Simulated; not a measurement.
# BeCl: which structure is lowest, part 2 of 4

Aim: relax 2 candidate structures of BeCl by the same steps and rank them by energy.

DFT PBE, scalar-relativistic, plane waves, PAW. The steps go on from the part before.

**6. A first look at the start (candidate B)**

Contents of input.yaml:

```yaml
crystal:
  lattice:
    - [5.6890317642, 0.0, 0.0]
    - [0.0, 3.6503758994, 0.0]
    - [0.0, 0.0, 6.3289881958]
  atoms:
    - { symbol: Be, position: [0.9953, 0.25, 0.2229] }
    - { symbol: Be, position: [0.5047, 0.75, 0.7229] }
    - { symbol: Be, position: [0.4953, 0.25, 0.2771] }
    - { symbol: Be, position: [0.0047, 0.75, 0.7771] }
    - { symbol: Cl, position: [0.2745, 0.25, 0.9184] }
    - { symbol: Cl, position: [0.2255, 0.75, 0.4184] }
    - { symbol: Cl, position: [0.7745, 0.25, 0.5816] }
    - { symbol: Cl, position: [0.7255, 0.75, 0.0816] }
basis:
  ecutwfc: 420
kpoints:
  mp_grid: { grid: [4, 6, 4] }
hamiltonian:
  xc: pbe
scf:
  occupations: { method: gaussian, width: 0.1 }
  lower_state_search: "off"
output:
  forces: true
  stress: true
  eigenvalues: true
```

On the command line:

```bash
$ dft run input.yaml --threads 1 --pin off --max-ram 2560MiB --backend cpu --events-out ev --progress --plain --runs-dir out
```

The log of the run, shortened:

```text
[...]
SCF converged after 7 iterations
Free energy (F): -4684.670278 eV
[...]
E sigma→0 (E₀):  -4684.658320 eV
Entropy (-TS):   -0.023915 eV (-2.989 meV/atom)
Fermi energy:    7.336973 eV
[...]
--- Forces (eV/Å), atoms counted from 1 ---
  atom   1  Be    -0.10044789     0.00000000     0.05335123
  atom   2  Be     0.10044789     0.00000000     0.05335123
  atom   3  Be    -0.10044789     0.00000000    -0.05335123
[...]
  atom   6  Cl     0.34770670     0.00000000    -0.09683138
  atom   7  Cl    -0.34770670     0.00000000     0.09683138
  atom   8  Cl     0.34770670     0.00000000     0.09683138
[...]
--- Stress (GPa, compression-positive) ---
        2.785591       0.000000       0.000000
        0.000000       0.601075       0.000000
        0.000000       0.000000       0.946223
  P = ⅓ Tr σ = 1.4443 GPa (14.443 kbar)
--- Band table (eV; the first three rows and the last of 36) ---
[... band rows left out ...]
[...]
```

It took 5.4 s on 1 thread of Intel Xeon Platinum 8488C (Sapphire Rapids), shared host; peak memory 0.43 GiB.

From the probe: pressure 1.4 GPa, largest force 0.36 eV/Å, gap on this mesh none (metal). By this gap the next run takes a mesh of 8×10×6.

[end of part 2 of 4]
